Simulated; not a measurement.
**AlBrClF: geometry optimisation**

The task: find the minimum of AlBrClF nearest to the start.

Computed with an electronic-structure code. Level: RKS PBE0-D4/def2-SVPD.

**1. Starting geometry**

SMILES `[F][Al]([Cl])[Br]`, 4 atoms, charge 0, spin multiplicity 1.

Atoms are counted from 1 here; the program's logs count them from 0.

Bond lengths: F1–Al2 1.679 Å, Al2–Cl3 2.100 Å, Al2–Br4 2.239 Å. Angles: F1–Al2–Cl3 118.8°, F1–Al2–Br4 119.4°, Cl3–Al2–Br4 121.9°.

Geometry (Å):

```mol
AlBrClF
  3D, bonds by distance, orders not assigned

  4  3  0  0  0  0  0  0  0  0999 V2000
    0.2804    0.5452    1.6703 F   0  0
    0.0478    0.0003    0.0991 Al  0  0
    1.1681   -1.6426   -0.5767 Cl  0  0
   -1.4407    1.0369   -1.2129 Br  0  0
  1  2  8  0
  2  3  8  0
  2  4  8  0
M  END
```

**2. Relaxation**

The input, input.yaml:

```yaml
crystal:
  periodic: [false, false, false]
  atoms:
    - { symbol: F, position_ang: [0.280353, 0.545155, 1.670253] }
    - { symbol: Al, position_ang: [0.047802, 0.000254, 0.099059] }
    - { symbol: Cl, position_ang: [1.168118, -1.6426, -0.576688] }
    - { symbol: Br, position_ang: [-1.440674, 1.036892, -1.212924] }
basis:
  gaussian: { orbitals: def2-SVPD }
hamiltonian:
  xc: pbe0
  dispersion: d4
output:
  forces: true
relax:
  f_tol: 0.003
  max_steps: 120
```

Run with:

```
$ dft run input.yaml --threads 1 --pin off --max-ram 2560MiB --backend cpu --events-out ev --progress --plain --runs-dir out
```

Output:

```text
Warning: RAYON_NUM_THREADS=1 ignored (pool sized by the plan → 1); use --threads N
The last accepted step is kept in <dir> (removed where the run ends without a failure and the disk answers)
Engine: dft, x86_64-unknown-linux-gnu
Functional definition: PBE0
  parameter a = 0.25
  parameter kappa = 0.804
  parameter beta = 0.06672455060314922
  exchange = (1 - a)*pbe_x(kappa = kappa, mu = beta*pi^2/3) + a*exact_x
  correlation = pbe_c(beta = beta)
1128 factors; integrals over basis functions are off by at most 3.6e-4 eV
mean field evaluation 1: about -91852.0091 eV, gradient 3.8e1 eV
mean field evaluation 2: about -91846.9976 eV, gradient 6.9e1 eV
mean field evaluation 4: about -91854.5266 eV, gradient 2.0e0 eV
mean field evaluation 8: about -91854.5434 eV, gradient 8.6e-2 eV
mean field -91854.54340356 eV, -3375.5922088352 hartree, gradient 4.6e-5 eV, S^2 0.000000; 0 other end points of the search recorded, 0 dependent functions left out
the calculation of the forces begins
reference -91854.54344191 eV, -3375.5922102444 hartree; 37, 37 occupied and 78, 78 virtual orbitals, 1128 factors
relax step   1: F+E_penalty+E_count = -91854.64023134 eV  Δ(F+E_penalty+E_count) = +0.000e0 eV  max|allowed force component| = 4.922e-1 eV/Å  Δτ_max = 0.0000 Å  (25 SCF iters, accepted)
these checks for a lower state are left out or cut short: starts, cluster_reference, orbital_swaps, neighbouring_geometries, increment
1128 factors; integrals over basis functions are off by at most 3.6e-4 eV
mean field evaluation 16: about -91854.5410 eV, gradient 1.4e0 eV
mean field -91854.55057556 eV, -3375.5924724013 hartree, gradient 7.1e-6 eV, S^2 0.000000; 0 other end points of the search recorded, 0 dependent functions left out
the calculation of the forces begins
reference -91854.55061387 eV, -3375.5924738090 hartree; 37, 37 occupied and 78, 78 virtual orbitals, 1128 factors
relax step   2: F+E_penalty+E_count = -91854.64796642 eV  Δ(F+E_penalty+E_count) = -7.735e-3 eV  max|allowed force component| = 2.760e-1 eV/Å  Δτ_max = 0.0161 Å  (29 SCF iters, accepted)
these checks for a lower state are left out or cut short: starts, cluster_reference, orbital_swaps, neighbouring_geometries, increment
1128 factors; integrals over basis functions are off by at most 3.6e-4 eV
mean field -91854.55196838 eV, -3375.5925235866 hartree, gradient 6.9e-6 eV, S^2 0.000000; 0 other end points of the search recorded, 0 dependent functions left out
the calculation of the forces begins
reference -91854.55200667 eV, -3375.5925249934 hartree; 37, 37 occupied and 78, 78 virtual orbitals, 1128 factors
relax step   3: F+E_penalty+E_count = -91854.64947859 eV  Δ(F+E_penalty+E_count) = -1.512e-3 eV  max|allowed force component| = 3.665e-2 eV/Å  Δτ_max = 0.0072 Å  (29 SCF iters, accepted)
these checks for a lower state are left out or cut short: starts, cluster_reference, orbital_swaps, neighbouring_geometries, increment
1128 factors; integrals over basis functions are off by at most 3.5e-4 eV
mean field evaluation 32: about -91854.5520 eV, gradient 2.7e-5 eV
mean field -91854.55199113 eV, -3375.5925244224 hartree, gradient 4.4e-5 eV, S^2 0.000000; 0 other end points of the search recorded, 0 dependent functions left out
the calculation of the forces begins
reference -91854.55202941 eV, -3375.5925258291 hartree; 37, 37 occupied and 78, 78 virtual orbitals, 1128 factors
relax step   4: F+E_penalty+E_count = -91854.64950010 eV  Δ(F+E_penalty+E_count) = -2.152e-5 eV  max|allowed force component| = 1.303e-3 eV/Å  Δτ_max = 0.0009 Å  (19 SCF iters, accepted)
1128 factors; integrals over basis functions are off by at most 3.5e-4 eV
mean field -91854.55199113 eV, -3375.5925244224 hartree, gradient 4.4e-5 eV, S^2 0.000000; 1 other end points of the search recorded, 0 dependent functions left out
the calculation of the forces begins
reference -91854.55202941 eV, -3375.5925258291 hartree; 37, 37 occupied and 78, 78 virtual orbitals, 1128 factors
Total energy: -91854.64953838 eV, -3375.5961092180 hartree
Atom 0 at     0.278292     0.540599     1.656401 Å, force    -0.000208     0.000182     0.000264 eV/Å
Atom 1 at     0.048407     0.000695     0.102410 Å, force     0.000793     0.000263     0.001303 eV/Å
Atom 2 at     1.157309    -1.628593    -0.574070 Å, force    -0.000365    -0.000171    -0.000837 eV/Å
Atom 3 at    -1.428408     1.027000    -1.205041 Å, force    -0.000220    -0.000274    -0.000730 eV/Å
Dipole moment:    -0.065784    -0.000714    -0.147604 e Å
```

Run time: 21 s. Hardware: 1 thread of Intel Xeon Platinum 8488C (Sapphire Rapids), shared host; peak memory 0.29 GiB.

Relaxation path:

```
step  energy from step 1 (eV)  largest force component (eV/Å)
   1                   0.0000                          0.4922
   2                  -0.0077                          0.2760
   3                  -0.0092                          0.0367
   4                  -0.0093                          0.0013
```

Bond lengths before and after, largest changes first:

| bond | before (Å) | after (Å) | change (Å) |
| --- | --- | --- | --- |
| F1–Al2 | 1.679 | 1.661 | -0.018 |
| Al2–Cl3 | 2.100 | 2.084 | -0.016 |
| Al2–Br4 | 2.239 | 2.223 | -0.015 |

**3. Summary of results**

| quantity | value |
| --- | --- |
| energy gained | 0.0093 eV |
| root mean square move | 0.015 Å |
| dipole moment | 0.78 D |

What this shows: Bond lengths: F1–Al2 1.661 Å, Al2–Cl3 2.084 Å, Al2–Br4 2.223 Å. Angles: F1–Al2–Cl3 119.0°, F1–Al2–Br4 119.5°, Cl3–Al2–Br4 121.6°. No frequencies were computed here.
